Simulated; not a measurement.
Predict the output of the script below (the DFT code, driven from Python).

`run_bde.py`
```python
'''X-H bond energies of C2H4FNSi without relaxation.'''

import logging
import sys

import dft as az

logging.basicConfig(stream=sys.stdout, format='%(levelname)s:%(name)s:%(message)s')
logger = logging.getLogger('c2h4fnsi')
logger.setLevel(logging.INFO)


def total_energy(molecule, charge=0, unpaired=0):
    calc = (
        molecule.calculation()
        .basis(gaussian='6-31G*')
        .functional('pbe0')
    )
    if charge:
        calc = calc.charge(charge)
    if unpaired:
        calc = calc.spin('collinear', total=unpaired)
    return calc.run(threads=1, pin='off').report['free_energy_ev']

def without(molecule, index):
    rest = az.Crystal.molecule()
    for i, site in enumerate(molecule.cartesian_sites):
        if i != index:
            rest = rest.atom(site.symbol, site.position_ang)
    return rest

geometry_ang = [
    ('N', (1.1457, 2.0554, 0.1559)),
    ('C', (0.56, 1.1199, -0.2236)),
    ('C', (-0.0579, 0.0465, -0.6506)),
    ('F', (-0.143, -0.1365, -1.9639)),
    ('Si', (-0.5805, -1.1952, 0.5433)),
    ('H', (1.3574, 2.7226, -0.6449)),
    ('H', (0.5774, -1.7321, 1.3575)),
    ('H', (-1.1888, -2.3197, -0.1352)),
    ('H', (-1.5818, -0.6072, 1.5444)),
]
geometry = az.Crystal.molecule()
for symbol, xyz in geometry_ang:
    geometry = geometry.atom(symbol, xyz)

whole = total_energy(geometry, 0)
hydrogen = total_energy(az.Crystal.molecule().atom('H', (0, 0, 0)), 0, 1)
logger.info(f'E(molecule) = {whole:.5f} eV, E(H) = {hydrogen:.5f} eV')
for index in [5, 8]:
    radical = total_energy(without(geometry, index), 0, 1)
    logger.info(f'H{index}: homolysis {96.485332 * (radical + hydrogen - whole):.1f} kJ/mol')
```

```console
$ python run_bde.py
INFO:c2h4fnsi:E(molecule) = -14208.72974 eV, E(H) = -13.58146 eV
INFO:c2h4fnsi:H5: homolysis 144.2 kJ/mol
INFO:c2h4fnsi:H8: homolysis 359.8 kJ/mol
```

What to keep in mind:
- Total energies depend on the basis set; only differences at equal settings carry meaning.
- The geometry is a force-field or estimated start, not a minimum of this method, and the basis set is short of its limit. All parts are taken at fixed geometry, without zero-point energy.
- The expectation value of S² is noticeably off S(S+1) in at least one run, so that state is spin-contaminated.
- It ran for 15 s on 1 thread of Arm Neoverse V2 (shared host), peak memory 0.27 GiB.
